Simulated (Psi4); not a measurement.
# PbS (SMILES [S][Pb]) at 3 levels

We compute a comparison of 3 runs (B2PLYP/def2-TZVPP, CAM-B3LYP/def2-TZVPP, wB97M-V/def2-TZVPP) of PbS. 

The calculation is run with Psi4 1.11.

**1. The structure to begin with**

PbS has 2 atoms, charge 0, and is taken as a singlet. As SMILES, `[S][Pb]`. The start is not the relaxed shape.

Bond lengths: S1–Pb2 2.630 Å.

**2. The energy at B2PLYP/def2-TZVPP (core potential, density fitting for correlation) (run 1)**

Input file job.dat:

```
memory 1600 MB

molecule {
  S      0.000000     0.000000    -0.343037
  Pb     0.000000     0.000000     2.286863
  units angstrom
  symmetry c1
  no_reorient
  no_com
}

set {
  puream true
  e_convergence 1e-09
  d_convergence 1e-08
  scf_type pk
  dft_radial_points 99
  dft_spherical_points 590
  num_frozen_docc 9
}

e_tot, wfn = energy("b2plyp/def2-TZVPP", return_wfn=True)
```

Started as:

```console
$ psi4 job.dat job.out -n 1
```

job.out:

```text
Psi4 1.11 release

   => Loading Basis Set <=

    Name: DEF2-TZVPP
    Role: ORBITAL
    Keyword: BASIS

    !!!  WARNING: ECP capability is in beta. Please check occupations closely.  !!!

         ---------------------------------------------------------
                                   SCF
                              RKS Reference
                        1 Threads,   1525 MiB Core
         ---------------------------------------------------------

  ==> Geometry <==

    Molecular point group: c1
    Full point group: C_inf_v

    Geometry (in Angstrom), charge = 0, multiplicity = 1:

[... 135 lines left out ...]
 WARNING: Atomic UHF is not converging! Try casting from a smaller basis or call Rob at CCMST.
[... 14 lines left out ...]
   @RKS iter   2:  -589.38389096627225    9.92137e-01   1.32130e-02 ADIIS/DIIS
[... 6 lines left out ...]
   @RKS iter   9:  -590.55532814113860   -4.76679e-07   3.73911e-06 DIIS
[... 34 lines left out ...]
    Final Occupation by Irrep:
[... 14 lines left out ...]
    VV10 Nonlocal Energy =                  0.0000000000000000
[... 59 lines left out ...]
	 Same-Spin Energy          =      -0.2339656560722483 [Eh]
[... 11 lines left out ...]
	 SCS Total Energy          =    -591.2163192115630181 [Eh]
[... 2 lines left out ...]
    B2PLYP Energy Summary
    ---------------------
    DFT Reference Energy                  =  -590.5553282678903315
    Scaled MP2 Correlation                =    -0.1943462652604510
    @Final double-hybrid DFT total energy =  -590.7496745331508237

	total time  =          0 seconds =       0.00 minutes

    Psi4 run time: 0:00:04.91
```

Wall time 6 s (1 thread of Intel Xeon 6975P-C (Granite Rapids), shared host); peak memory 0.59 GiB.

**3. Energy and forces at CAM-B3LYP/def2-TZVPP (core potential) (run 2)**

Input file calc.py:

```python
import psi4

psi4.set_memory('1600 MB')
psi4.set_num_threads(1)
psi4.core.set_output_file('psi4.out', False)

mol = psi4.geometry("""
S
Pb 1 2.6299
units angstrom
symmetry c1
no_reorient
no_com
""")

options = {'basis': 'def2-TZVPP', 'reference': 'rks', 'puream': True, 'e_convergence': 1e-09, 'd_convergence': 1e-08, 'scf_type': 'pk', 'dft_radial_points': 99, 'dft_spherical_points': 590}
psi4.set_options(options)

E, wfn = psi4.gradient("cam-b3lyp", return_wfn=True)
psi4.oeprop(wfn, "WIBERG_LOWDIN_INDICES", "MULLIKEN_CHARGES", "DIPOLE", title="CAM-B3LYP")
print('gradient / Eh bohr^-1')
print(E.np.round(6))
print(f'energy = {wfn.energy():.10f} Eh')
```

Started as:

```console
$ python calc.py
```

psi4.out:

```text
gradient() will perform analytic gradient computation.

   => Loading Basis Set <=

    Name: DEF2-TZVPP
    Role: ORBITAL
    Keyword: BASIS

    !!!  WARNING: ECP capability is in beta. Please check occupations closely.  !!!

         ---------------------------------------------------------
                                   SCF
                              RKS Reference
                        1 Threads,   1525 MiB Core
         ---------------------------------------------------------

  ==> Geometry <==

    Molecular point group: c1
    Full point group: C_inf_v

    Geometry (in Angstrom), charge = 0, multiplicity = 1:

[... 138 lines left out ...]
 WARNING: Atomic UHF is not converging! Try casting from a smaller basis or call Rob at CCMST.
[... 15 lines left out ...]
   @RKS iter   3:  -590.96994462369094   -1.44697e+00   3.94287e-03 DIIS/ADIIS
[... 4 lines left out ...]
   @RKS iter   8:  -591.06087727956765   -9.01325e-06   7.28169e-06 DIIS
[... 4 lines left out ...]
   @RKS iter  13:  -591.06087768495286   -1.42109e-11   1.47426e-08 DIIS
[... 40 lines left out ...]
    Nuclear Repulsion Energy =             70.8279319197840209
[... 4 lines left out ...]
    VV10 Nonlocal Energy =                  0.0000000000000000
[... 119 lines left out ...]
    Weights Tolerance      =       1.00E-15
[... 19 lines left out ...]
 L = 1.  Multiply by 2.5417464519 to convert [e a0] to [Debye]
 Dipole X            :         -0.0000000            0.0000000           -0.0000000
 Dipole Y            :          0.0000000            0.0000000            0.0000000
 Dipole Z            :         56.7238404          -54.3529792            2.3708612
 Magnitude           :                                                    2.3708612

 ------------------------------------------------------------------------------------
  Mulliken Charges: (a.u.)
   Center  Symbol    Alpha    Beta     Spin     Total
       1     S     8.25718  8.25718  0.00000 -0.51436
       2    PB    10.74282 10.74282  0.00000  0.51436

   Total alpha = 19.00000, Total beta = 19.00000, Total charge = -0.00000

  Wiberg Bond Indices using Orthogonal Lowdin Orbitals:

  Irrep: 1 Size: 2 x 2

                 1                   2

    1     0.00000000000000     2.62004162169515
    2     2.62004162169515     0.00000000000000

  Atomic Valences:

 #  #
 Irrep: 1
      1:    2.620041621695153
      2:    2.620041621695153
```

Standard output:

```text
gradient / Eh bohr^-1
[[ 0.       -0.       -0.078141]
 [-0.        0.        0.078139]]
energy = -591.0608776850 Eh
```

Run time: 16 s. Hardware: 1 thread of Intel Xeon 6975P-C (Granite Rapids), shared host; peak memory 0.65 GiB.

**4. A single-point energy at wB97M-V/def2-TZVPP (core potential) (run 3)**

Input file job.json:

```json
{
  "schema_name": "qcschema_input",
  "schema_version": 1,
  "molecule": {
    "schema_name": "qcschema_molecule",
    "schema_version": 2,
    "symbols": ["S", "Pb"],
    "geometry": [0.0, 0.0, -0.64824598, 0.0, 0.0, 4.32154475],
    "molecular_charge": 0,
    "molecular_multiplicity": 1,
    "fix_symmetry": "c1",
    "fix_com": true,
    "fix_orientation": true
  },
  "driver": "energy",
  "model": {
    "method": "wb97m-v",
    "basis": "def2-TZVPP"
  },
  "keywords": {
    "puream": true,
    "e_convergence": 1e-09,
    "d_convergence": 1e-08,
    "scf_type": "pk",
    "dft_radial_points": 99,
    "dft_spherical_points": 590
  }
}
```

Started as:

```console
$ psi4 --qcschema job.json -n 1 --memory 1600MB
```

stdout:

```text
Psi4 1.11 release

   => Loading Basis Set <=

    Name: DEF2-TZVPP
    Role: ORBITAL
    Keyword: BASIS

    !!!  WARNING: ECP capability is in beta. Please check occupations closely.  !!!

         ---------------------------------------------------------
                                   SCF
                              RKS Reference
                        1 Threads,   1525 MiB Core
         ---------------------------------------------------------

  ==> Geometry <==

    Molecular point group: c1
    Full point group: C_inf_v

    Geometry (in Bohr), charge = 0, multiplicity = 1:

[... 137 lines left out ...]
 WARNING: Atomic UHF is not converging! Try casting from a smaller basis or call Rob at CCMST.
[... 12 lines left out ...]
   @RKS iter SAD:  -589.25513484568330   -5.89255e+02   0.00000e+00
[... 4 lines left out ...]
   @RKS iter   5:  -590.98625629457979   -1.31008e-03   1.99665e-04 DIIS/ADIIS
[... 4 lines left out ...]
   @RKS iter  10:  -590.98643771365596   -3.70459e-07   4.55801e-07 DIIS
[... 4 lines left out ...]
   @RKS iter  15:  -590.98643771909440   -4.54747e-12   5.33812e-09 DIIS
[... 40 lines left out ...]
    One-Electron Energy =               -1027.6302469008410299
[... 4 lines left out ...]
    Total Energy =                       -590.9864377190943969
[... 1 line left out ...]
Computation Completed

Properties will be evaluated at   0.000000,   0.000000,   0.000000 [a0]

Properties computed using the SCF density matrix

 Multipole Moments:

 ------------------------------------------------------------------------------------
     Multipole            Electronic (a.u.)      Nuclear  (a.u.)        Total (a.u.)
 ------------------------------------------------------------------------------------

 L = 1.  Multiply by 2.5417464519 to convert [e a0] to [Debye]
 Dipole X            :         -0.0000002            0.0000000           -0.0000002
 Dipole Y            :         -0.0000000            0.0000000           -0.0000000
 Dipole Z            :        -82.2769107           84.7020488            2.4251381
 Magnitude           :                                                    2.4251381

 ------------------------------------------------------------------------------------

	total time  =         14 seconds =       0.23 minutes

    Psi4 run time: 0:00:14.39
```

The result, in JSON:

```text
{
 "driver": "energy",
 "model": {
  "method": "wb97m-v",
  "basis": "def2-TZVPP"
 },
 "success": true,
 "return_result": -590.9864377190944,
 "properties": {
  "calcinfo_nbasis": 92,
  "calcinfo_nmo": 92,
  "calcinfo_nalpha": 19,
  "calcinfo_nbeta": 19,
  "calcinfo_natom": 2,
  "nuclear_repulsion_energy": 70.82793202441343,
  "return_energy": -590.9864377190944,
  "scf_one_electron_energy": -1027.630246900841,
  "scf_two_electron_energy": 396.30811796201885,
  "scf_vv10_energy": 0.14998825252566142,
  "scf_xc_energy": -30.6422290572113,
  "scf_dipole_moment": [-1.5416035884570319e-07, -4.766298974702286e-08, 2.425138102360677],
  "scf_total_energy": -590.9864377190944,
  "scf_iterations": 15
 }
}
```

Run time: 16 s. Hardware: 1 thread of Intel Xeon 6975P-C (Granite Rapids), shared host; peak memory 1 GiB.

**5. Overview of the runs**

```
run                                                                level      task  fitting correlation  frozen core orbitals  energy (Eh)  HOMO energy (eV)  LUMO energy (eV)  HOMO–LUMO gap (eV)  wall time
  1  B2PLYP/def2-TZVPP (core potential, density fitting for correlation)    energy      density fitting                     9  -590.749675             -6.96             -2.15                4.82        6 s
  2                                CAM-B3LYP/def2-TZVPP (core potential)  gradient                    –                     0  -591.060878             -7.41             -2.19                5.22       16 s
  3                                  wB97M-V/def2-TZVPP (core potential)    energy                    –                     0  -590.986438             -8.19             -1.35                6.84       16 s
```

**6. Results**

```
            quantity          value
 run 3: total energy  -590.98644 Eh
run 3: dipole moment         6.16 D
  run 3: HOMO energy       -8.19 eV
  run 3: LUMO energy       -1.35 eV
run 3: HOMO–LUMO gap        6.84 eV
```

What this shows: The HOMO–LUMO gap runs from 4.82 eV (B2PLYP/def2-TZVPP) to 6.84 eV (wB97M-V/def2-TZVPP). A double hybrid's value is that of its SCF part. Totals of different functionals can't be ranked against each other. All runs together took 38 s, the longest 16 s.
